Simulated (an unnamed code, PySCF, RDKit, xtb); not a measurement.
**CH3ClOSW: ranking a sample of isomers**

Which of a sample of isomers of CH3ClOSW is the most stable in the gas at 298.15 K, and what are its properties? The sample is small against all isomers, and the most stable one of this formula need not be in it. One structure proposed beforehand is put among the starts (marked given), to see whether the search confirms or beats it.

Plan: many cheap relaxations first (GFN2-xTB), then density-functional screening, relaxation at PBE0-D4/def2-SVP, vibrations (at GFN2-xTB) and a final energy. The numbers are computed, not measured.

1 further run of the same task is left out (set aside as unsound or not needed).

## Step 1: Possible bonding patterns

Isomers were drawn by moving bonds and hydrogen atoms under normal valences; this is a sample, not all of them. O–O, O–halogen and N–halogen bonds and N–N–N chains are not drawn. That gives 1 candidate.

| label | SMILES | spin |
| --- | --- | --- |
| c484 | [CH3][W](=[O])(=[S])[Cl] | singlet |

Candidates are built by distance geometry, with a force field where one applies, in up to four conformers (letters a to d). 6 more come from a given structure, shaken or with two atoms exchanged.

## Step 2: Search with GFN2-xTB

All 10 starts are relaxed the same way. One of them, c134 (given structure shaken), in full:

start.xyz

```xyz
8
c134
C     -0.862959     0.527865     0.305239
Cl     1.435207     2.171324    -1.111445
O      2.044283    -0.643835     0.024416
S      0.340045    -1.274415    -2.620525
W      0.562580    -0.246602    -0.739427
H     -1.154002     0.428764     2.195335
H     -1.500836    -0.744127     0.851767
H     -1.719258     0.409202     0.496546
```

Started as:

```console
xtb start.xyz --gfn 2 --opt --uhf 2
```

What it wrote, cut to the lines that bear on the results:

```text
* xtb version 6.7.1
[...]
          :  # basis functions                  41          :
[...]
          :  # electrons                        32          :
[...]
          :  Hamiltonian                  GFN2-xTB          :
[...]
          :  net charge                          0          :
          :  unpaired electrons                  2          :
[...]
   *** convergence criteria satisfied after 37 iterations ***
[...]
   *** GEOMETRY OPTIMIZATION CONVERGED AFTER 37 ITERATIONS ***
[...]
   *** convergence criteria satisfied after 4 iterations ***
[...]
         ::                     SUMMARY                     ::
         :::::::::::::::::::::::::::::::::::::::::::::::::::::
         :: total energy             -17.995726152229 Eh    ::
         :: gradient norm              0.000476820582 Eh/a0 ::
         :: HOMO-LUMO gap              1.162230329554 eV    ::
         ::.................................................::
         :: SCC energy               -18.083703580654 Eh    ::
         :: -> isotropic ES            0.026069883902 Eh    ::
         :: -> anisotropic ES         -0.001932947450 Eh    ::
         :: -> anisotropic XC          0.001964666021 Eh    ::
         :: -> dispersion             -0.007096029425 Eh    ::
         :: repulsion energy           0.087977428425 Eh    ::
         :: add. restraining           0.000000000000 Eh    ::
         :: total charge               0.000000000554 e     ::
         :::::::::::::::::::::::::::::::::::::::::::::::::::::
[...]
        17        1.0000           -0.3480521              -9.4710 (HOMO)
        18                         -0.3053410              -8.3088 (LUMO)
[...]
     #   Z          covCN         q      C6AA      α(0)
     1   6 C        3.688    -0.171    24.053     7.020
     2  17 Cl       0.866    -0.116   102.726    15.505
     3   8 O        0.830    -0.373    21.153     6.166
     4  16 S        0.937    -0.072   142.108    20.163
     5  74 W        3.551     0.453   472.054    47.919
     6   1 H        0.923     0.095     1.834     2.118
     7   1 H        0.924     0.099     1.795     2.095
     8   1 H        0.923     0.085     1.929     2.172
[...]
     #   Z sym  total        # sym  WBO       # sym  WBO       # sym  WBO
 ---------------------------------------------------------------------------
     1   6 C    3.928 --     5 W    1.033     7 H    0.925     8 H    0.912
                             6 H    0.905
     2  17 Cl   1.539 --     5 W    1.347
     3   8 O    2.463 --     5 W    2.260
     4  16 S    1.620 --     5 W    1.390
     5  74 W    6.226 --     3 O    2.260     4 S    1.390     2 Cl   1.347
                             1 C    1.033
     6   1 H    0.986 --     1 C    0.905
     7   1 H    0.990 --     1 C    0.925
     8   1 H    0.992 --     1 C    0.912
 ---------------------------------------------------------------------------
[...]
molecular dipole:
                 x           y           z       tot (Debye)
 q only:       -1.061       0.460       0.116
   full:       -0.455       1.564      -0.036       4.142
molecular quadrupole (traceless):
[...]
          | TOTAL ENERGY              -17.995726152229 Eh   |
          | GRADIENT NORM               0.000476820582 Eh/α |
          | HOMO-LUMO GAP               1.162230329554 eV   |
           -------------------------------------------------
[...]
```

## Step 3: The minima found

10 of the 10 relaxations converged; 5 ended on a minimum already found. 5 distinct structures remain:

| label | start | SMILES after | spin | energy (kcal/mol) |
| --- | --- | --- | --- | --- |
| c689 | altered | [Cl][WH3]12[O][C]1[S]2 ‡ | singlet | 0.0 |
| c484d | drawn | [CH3][W](=[O])(=[S])[Cl] | singlet | 57.7 |
| c484c | drawn | [CH3][W](=[O])(=[S])[Cl] | singlet | 58.1 |
| c134 | altered | [CH3][W]([O])([S])[Cl] ‡ | triplet | 105.1 |
| c040 | altered | [CH3][O]1[S][W]1[Cl] ‡ | singlet | 114.4 |

‡ marks the bonded skeleton alone, with all bonds drawn single: no Lewis structure was assigned that passes a check against the bond lengths.

GFN2-xTB has no spin polarisation, so it can't rank spin states and is rough for open shells.

## Step 4: Screening with a density functional

A choice of the minima (the low ones first, few conformers of a pattern, up to a cap) and the lowest that fell apart get a single point at r2SCAN-D4/def2-SVP on the tight-binding geometry. The lowest singlets are also tried as triplets at the same geometry (label ending in t). The first, c484d:

input.yaml

```yaml
crystal:
  periodic: [false, false, false]
  atoms:
    - {symbol: C, position_ang: [-2.014135, 0.469865, -0.765118]}
    - {symbol: Cl, position_ang: [0.695977, -1.683285, -1.192404]}
    - {symbol: O, position_ang: [0.791948, 1.568775, -0.422836]}
    - {symbol: S, position_ang: [-0.218465, -0.236639, 1.988483]}
    - {symbol: W, position_ang: [0.042587, 0.091571, -0.149468]}
    - {symbol: H, position_ang: [-2.671859, -0.386238, -0.521986]}
    - {symbol: H, position_ang: [-2.466361, 1.353180, -0.284963]}
    - {symbol: H, position_ang: [-2.087267, 0.639812, -1.854976]}
basis:
  gaussian:
    orbitals: def2-SVP
hamiltonian:
  xc: r2scan
  dispersion: d4
scf:
  lower_state_search: off
output: {orbitals: {seedname: orbitals}}
```

Started as:

```console
dft run input.yaml --threads 2 --pin off --max-ram 5220MiB --events-out events.jsonl --progress --plain --runs-dir runs
```

What it wrote, cut to the lines that bear on the results:

```text
Warning: RAYON_NUM_THREADS=2 ignored (pool sized by the plan → 2); use --threads N
Functional definition: r2SCAN
  name "r2SCAN"
[...]
1182 factors; their error is unknown
[...]
mean field -28309.27716380 eV, -1040.3467470526 hartree, gradient 6.2e-6 eV, S^2 0.000000; 0 other end points of the search recorded, 0 dependent functions left out
reference -28309.27718401 eV, -1040.3467477951 hartree; 32, 32 occupied and 79, 79 virtual orbitals, 1182 factors
Total energy: -28309.33689106 eV, -1040.3489419888 hartree
Checks for a lower state left out: stability, starts, cluster_reference, orbital_swaps, neighbouring_geometries, increment
```

Wall time 1.4 s (2 threads of Intel Xeon 6975P-C (Granite Rapids), shared host).

Relative energies in kcal/mol, each column from its lowest structure that stays in one piece:

| label | SMILES | spin | GFN2-xTB | r2SCAN-D4/def2-SVP |
| --- | --- | --- | --- | --- |
| c484d | [CH3][W](=[O])(=[S])[Cl] | singlet | 57.7 | 0.0 |
| c484c | [CH3][W](=[O])(=[S])[Cl] | singlet | 58.1 | 1.6 |
| c134 | [CH3][W]([O])([S])[Cl] ‡ | triplet | 105.1 | 57.7 |
| c689 | [Cl][WH3]12[O][C]1[S]2 ‡ | singlet | 0.0 | 202.5 |
| c689t | [Cl][WH3]12[O][C]1[S]2 ‡ | triplet | – | 212.6 |

‡ marks the bonded skeleton alone, with all bonds drawn single: no Lewis structure was assigned that passes a check against the bond lengths.

## Step 5: Third filter: density-functional geometries

3 candidates are relaxed at PBE0-D4/def2-SVP (chosen among the lowest in one piece, with other spins of them). The first, c484d:

input.yaml

```yaml
basis:
  gaussian: {orbitals: def2-SVP}
crystal:
  periodic: [false, false, false]
  atoms:
    - symbol: C
      position_ang: [-2.014135, 0.469865, -0.765118]
    - symbol: Cl
      position_ang: [0.695977, -1.683285, -1.192404]
    - symbol: O
      position_ang: [0.791948, 1.568775, -0.422836]
    - symbol: S
      position_ang: [-0.218465, -0.236639, 1.988483]
    - symbol: W
      position_ang: [0.042587, 0.091571, -0.149468]
    - symbol: H
      position_ang: [-2.671859, -0.386238, -0.521986]
    - symbol: H
      position_ang: [-2.466361, 1.353180, -0.284963]
    - symbol: H
      position_ang: [-2.087267, 0.639812, -1.854976]
hamiltonian: {xc: {name: PBE0}, dispersion: d4}
relax: {f_tol: 0.006}
total_charge: 0
scf: {lower_state_search: "off"}
```

Started as:

```console
dft run input.yaml --threads 2 --pin off --max-ram 5220MiB --events-out events.jsonl --progress --plain --runs-dir runs
```

What it wrote, cut to the lines that bear on the results:

```text
Warning: RAYON_NUM_THREADS=2 ignored (pool sized by the plan → 2); use --threads N
[...]
Functional definition: PBE0
  name "PBE0"
[...]
1156 factors; integrals over basis functions are off by at most 3.6e-4 eV
[...]
mean field -28299.27960366 eV, -1039.9793434940 hartree, gradient 7.4e-6 eV, S^2 0.000000; 0 other end points of the search recorded, 0 dependent functions left out
[...]
reference -28299.27964939 eV, -1039.9793451742 hartree; 32, 32 occupied and 79, 79 virtual orbitals, 1156 factors
relax step   1: F+E_penalty+E_count = -28299.50178985 eV  Δ(F+E_penalty+E_count) = +0.000e0 eV  max|allowed force component| = 3.270e0 eV/Å  Δτ_max = 0.0000 Å  (18 SCF iters, accepted)
[...]
relax step   7: F+E_penalty+E_count = -28299.81683325 eV  Δ(F+E_penalty+E_count) = -1.892e-4 eV  max|allowed force component| = 2.100e-2 eV/Å  Δτ_max = 0.0075 Å  (26 SCF iters, accepted)
[...]
Total energy: -28299.81693766 eV, -1039.9990901540 hartree
Atom 0 at    -2.030069     0.480894    -0.744202 Å, force    -0.000921    -0.002583    -0.000512 eV/Å
Atom 1 at     0.783757    -1.723494    -1.240606 Å, force    -0.001809     0.003957     0.002620 eV/Å
Atom 2 at     0.740074     1.523459    -0.449534 Å, force    -0.000528     0.000915     0.000522 eV/Å
Atom 3 at    -0.221508    -0.183622     1.972209 Å, force     0.000280     0.000263    -0.001521 eV/Å
Atom 4 at    -0.073455     0.074202    -0.135485 Å, force     0.002580    -0.004031    -0.001060 eV/Å
Atom 5 at    -2.672100    -0.388766    -0.526182 Å, force    -0.001296     0.001919    -0.000643 eV/Å
Atom 6 at    -2.449933     1.367995    -0.246284 Å, force     0.001972    -0.000026     0.000771 eV/Å
Atom 7 at    -2.004341     0.666373    -1.833184 Å, force    -0.000279    -0.000414    -0.000177 eV/Å
Dipole moment:    -0.459350    -0.136567    -0.295052 e Å
Checks for a lower state left out: stability, starts, cluster_reference, orbital_swaps, neighbouring_geometries, increment
```

Run time: 17 s. Hardware: 2 threads of Intel Xeon 6975P-C (Granite Rapids), shared host.

Energy change by step (eV): 0.0000, -0.2078, -0.2879, -0.3052, -0.3113, -0.3149, -0.3150, -0.3151.

After the run. Bond lengths: C1–W5 2.089 Å, Cl2–W5 2.278 Å, O3–W5 1.691 Å, S4–W5 2.129 Å, C1–H6 1.103 Å, C1–H7 1.101 Å, C1–H8 1.105 Å. Some angles: C1–W5–Cl2 111.4°, C1–W5–O3 103.3°, C1–W5–S4 104.3°, Cl2–W5–O3 113.9°, Cl2–W5–S4 114.3°, O3–W5–S4 108.7°, W5–C1–H6 109.5°, W5–C1–H7 112.5°, W5–C1–H8 107.3°, H6–C1–H7 108.9°.

## Step 6: The relaxed candidates

| label | spin | r2SCAN-D4/def2-SVP (kcal/mol) | PBE0-D4/def2-SVP, relaxed (kcal/mol) | time | note |
| --- | --- | --- | --- | --- | --- |
| c484c | singlet | 1.6 | 0.0 | 33 s | same minimum as c484d |
| c484d | singlet | 0.0 | 0.0 | 17 s |  |
| c134 | triplet | 57.7 | 49.9 | 83 s |  |

c484c: Bond lengths: C1–W5 2.089 Å, Cl2–W5 2.277 Å, O3–W5 1.691 Å, S4–W5 2.128 Å, C1–H6 1.101 Å, C1–H7 1.105 Å, C1–H8 1.103 Å. Some angles: C1–W5–Cl2 111.4°, C1–W5–O3 103.3°, C1–W5–S4 104.3°, Cl2–W5–O3 113.9°, Cl2–W5–S4 114.3°, O3–W5–S4 108.7°, W5–C1–H6 112.4°, W5–C1–H7 107.4°, W5–C1–H8 109.6°, H6–C1–H7 108.6°.

c484d: Bond lengths: C1–W5 2.089 Å, Cl2–W5 2.278 Å, O3–W5 1.691 Å, S4–W5 2.129 Å, C1–H6 1.103 Å, C1–H7 1.101 Å, C1–H8 1.105 Å. Some angles: C1–W5–Cl2 111.4°, C1–W5–O3 103.3°, C1–W5–S4 104.3°, Cl2–W5–O3 113.9°, Cl2–W5–S4 114.3°, O3–W5–S4 108.7°, W5–C1–H6 109.5°, W5–C1–H7 112.5°, W5–C1–H8 107.3°, H6–C1–H7 108.9°.

c134: Bond lengths: C1–W5 2.096 Å, Cl2–W5 2.303 Å, O3–W5 1.684 Å, S4–W5 2.352 Å, C1–H6 1.103 Å, C1–H7 1.101 Å, C1–H8 1.106 Å. Some angles: C1–W5–Cl2 99.4°, C1–W5–O3 99.7°, C1–W5–S4 100.8°, Cl2–W5–O3 122.4°, Cl2–W5–S4 117.5°, O3–W5–S4 111.4°, W5–C1–H6 111.5°, W5–C1–H7 112.5°, W5–C1–H8 106.3°, H6–C1–H7 109.7°.

## Step 7: Vibrations and thermal terms

The lowest few in one piece go on as finalists. In this search the thermal terms come from GFN2-xTB at its own nearest minimum. The first, c484d:

start.xyz

```xyz
8
c484d
C     -2.030069     0.480894    -0.744202
Cl     0.783757    -1.723494    -1.240606
O      0.740074     1.523459    -0.449534
S     -0.221508    -0.183622     1.972209
W     -0.073455     0.074202    -0.135485
H     -2.672100    -0.388766    -0.526182
H     -2.449933     1.367995    -0.246284
H     -2.004341     0.666373    -1.833184
```

Started as:

```console
xtb start.xyz --gfn 2 --ohess tight
```

What it wrote, cut to the lines that bear on the results:

```text
* xtb version 6.7.1
[...]
          :  # basis functions                  41          :
[...]
          :  # electrons                        32          :
[...]
          :  Hamiltonian                  GFN2-xTB          :
[...]
          :  net charge                          0          :
          :  unpaired electrons                  0          :
[...]
   *** convergence criteria satisfied after 25 iterations ***
[...]
   *** GEOMETRY OPTIMIZATION CONVERGED AFTER 8 ITERATIONS ***
[...]
   *** convergence criteria satisfied after 3 iterations ***
[...]
         ::                     SUMMARY                     ::
         :::::::::::::::::::::::::::::::::::::::::::::::::::::
         :: total energy             -18.071189797355 Eh    ::
         :: gradient norm              0.000255112379 Eh/a0 ::
         :: HOMO-LUMO gap              1.860534546207 eV    ::
         ::.................................................::
         :: SCC energy               -18.169989606196 Eh    ::
         :: -> isotropic ES            0.006513617700 Eh    ::
         :: -> anisotropic ES         -0.000311871556 Eh    ::
         :: -> anisotropic XC          0.002659745748 Eh    ::
         :: -> dispersion             -0.007046911603 Eh    ::
         :: repulsion energy           0.098799808842 Eh    ::
         :: add. restraining           0.000000000000 Eh    ::
         :: total charge              -0.000000000000 e     ::
         :::::::::::::::::::::::::::::::::::::::::::::::::::::
[...]
        16        2.0000           -0.3922447             -10.6735 (HOMO)
        17                         -0.3238712              -8.8130 (LUMO)
[...]
     #   Z          covCN         q      C6AA      α(0)
     1   6 C        3.690    -0.212    24.919     7.144
     2  17 Cl       0.866    -0.103   102.313    15.474
     3   8 O        0.830    -0.430    22.304     6.331
     4  16 S        0.947    -0.294   151.723    20.834
     5  74 W        3.566     0.746   431.382    45.809
     6   1 H        0.922     0.094     1.844     2.124
     7   1 H        0.923     0.108     1.714     2.047
     8   1 H        0.923     0.091     1.869     2.138
[...]
          | TOTAL ENERGY              -18.071189797350 Eh   |
          | TOTAL ENTHALPY            -18.023407785845 Eh   |
          | TOTAL FREE ENERGY         -18.067206993610 Eh   |
          | GRADIENT NORM               0.000255174003 Eh/α |
[...]
```

## Step 8: Zero-point energy and free-energy terms

As xtb prints them, at 298.15 K, with its own treatment of low modes:

| label | SMILES | spin | lowest mode (cm⁻¹) | zero-point (kcal/mol) | G − E (kcal/mol) |
| --- | --- | --- | --- | --- | --- |
| c484d | [CH3][W](=[O])(=[S])[Cl] | singlet | 83 | 24.3 | 2.5 |
| c134 | [CH3][W]([O])([S])[Cl] ‡ | triplet | 71 | 24.1 | 1.7 |

‡ marks the bonded skeleton alone, with all bonds drawn single: no Lewis structure was assigned that passes a check against the bond lengths.

## Step 9: Last filter: a higher level

Single points at CCSD(T)/def2-SVP + MP2/def2-TZVPP - MP2/def2-SVP on the refined geometries decide the order.

c484d, CCSD(T)/def2-SVP:

input.yaml

```yaml
crystal:
  periodic: [false, false, false]
  atoms:
    - symbol: C
      position_ang: [-2.030069, 0.480894, -0.744202]
    - symbol: Cl
      position_ang: [0.783757, -1.723494, -1.240606]
    - symbol: O
      position_ang: [0.740074, 1.523459, -0.449534]
    - symbol: S
      position_ang: [-0.221508, -0.183622, 1.972209]
    - symbol: W
      position_ang: [-0.073455, 0.074202, -0.135485]
    - symbol: H
      position_ang: [-2.672100, -0.388766, -0.526182]
    - symbol: H
      position_ang: [-2.449933, 1.367995, -0.246284]
    - symbol: H
      position_ang: [-2.004341, 0.666373, -1.833184]
basis:
  gaussian:
    orbitals: def2-SVP
correlation:
  method: ccsd_t
  frozen_orbitals: {W: 0, C: 1, Cl: 5, S: 5, O: 1, H: 0}
```

Started as:

```console
dft run input.yaml --threads 2 --pin off --max-ram 5220MiB --events-out events.jsonl --progress --plain --runs-dir runs
```

What it wrote, cut to the lines that bear on the results:

```text
Warning: RAYON_NUM_THREADS=2 ignored (pool sized by the plan → 2); use --threads N
Functional definition: HF
  name "HF"
[...]
1062 factors; integrals over basis functions are off by at most 1.1e-3 eV
[...]
mean field -28235.36936438 eV, -1037.6306855201 hartree, gradient 2.2e-6 eV, S^2 0.000000; 2 other end points of the search recorded, 0 dependent functions left out
12 core orbitals not correlated: weight in the atoms' cores, before any rotation towards them, 1.000 or more for the frozen orbitals, at most 0.000 for the correlated occupied ones
reference -28235.36936438 eV, -1037.6306855201 hartree; 20, 20 occupied and 79, 79 virtual orbitals, 1062 factors
second order -27.16314626 eV of doubles, -0.00000000 eV of singles
cycle   1  -24.48728976 eV  change     2.7e0 eV  update   2.9e-1
[...]
cycle  14  -26.31854319 eV  change    3.7e-5 eV  update   1.4e-5
perturbative correction -1.37649970 eV, -0.0505854308 hartree
Total energy: -28263.06440726 eV, -1038.6484595738 hartree
```

Run time: 14 s. Hardware: 2 threads of Intel Xeon 6975P-C (Granite Rapids), shared host; peak memory 0.6 GiB.

## Step 10: c484d at MP2/def2-TZVPP

input.yaml

```yaml
crystal:
  periodic: [false, false, false]
  atoms:
    - {symbol: C, position_ang: [-2.030069, 0.480894, -0.744202]}
    - {symbol: Cl, position_ang: [0.783757, -1.723494, -1.240606]}
    - {symbol: O, position_ang: [0.740074, 1.523459, -0.449534]}
    - {symbol: S, position_ang: [-0.221508, -0.183622, 1.972209]}
    - {symbol: W, position_ang: [-0.073455, 0.074202, -0.135485]}
    - {symbol: H, position_ang: [-2.672100, -0.388766, -0.526182]}
    - {symbol: H, position_ang: [-2.449933, 1.367995, -0.246284]}
    - {symbol: H, position_ang: [-2.004341, 0.666373, -1.833184]}
basis:
  gaussian: {orbitals: def2-TZVPP}
correlation: {method: mp2, frozen_orbitals: {W: 0, C: 1, Cl: 5, S: 5, O: 1, H: 0}}
```

Started as:

```console
dft run input.yaml --threads 2 --pin off --max-ram 5220MiB --events-out events.jsonl --progress --plain --runs-dir runs
```

What it wrote:

```text
Warning: RAYON_NUM_THREADS=2 ignored (pool sized by the plan → 2); use --threads N
Functional definition: HF
  name "HF"
  exchange = exact_x
  correlation = 0
1495 factors; integrals over basis functions are off by at most 1.1e-3 eV
mean field evaluation 1: about -28238.7601 eV, gradient 6.6e1 eV
mean field evaluation 2: about -28239.0897 eV, gradient 6.6e1 eV
mean field evaluation 4: about -28247.9628 eV, gradient 6.9e0 eV
mean field evaluation 8: about -28248.1415 eV, gradient 1.2e0 eV
mean field evaluation 16: about -28248.1477 eV, gradient 2.5e-6 eV
mean field -28248.14770853 eV, -1038.1002810062 hartree, gradient 2.7e-6 eV, S^2 0.000000; 1 other end points of the search recorded, 0 dependent functions left out
12 core orbitals not correlated: weight in the atoms' cores, before any rotation towards them, 1.000 or more for the frozen orbitals, at most 0.000 for the correlated occupied ones
reference -28248.14770853 eV, -1038.1002810062 hartree; 20, 20 occupied and 212, 212 virtual orbitals, 1495 factors
second order -35.50862559 eV of doubles, -0.00000000 eV of singles
Total energy: -28283.65633412 eV, -1039.4051989281 hartree
```

Run time: 5.4 s. Hardware: 2 threads of Intel Xeon 6975P-C (Granite Rapids), shared host; peak memory 0.64 GiB.

[end of part 1 of 2]
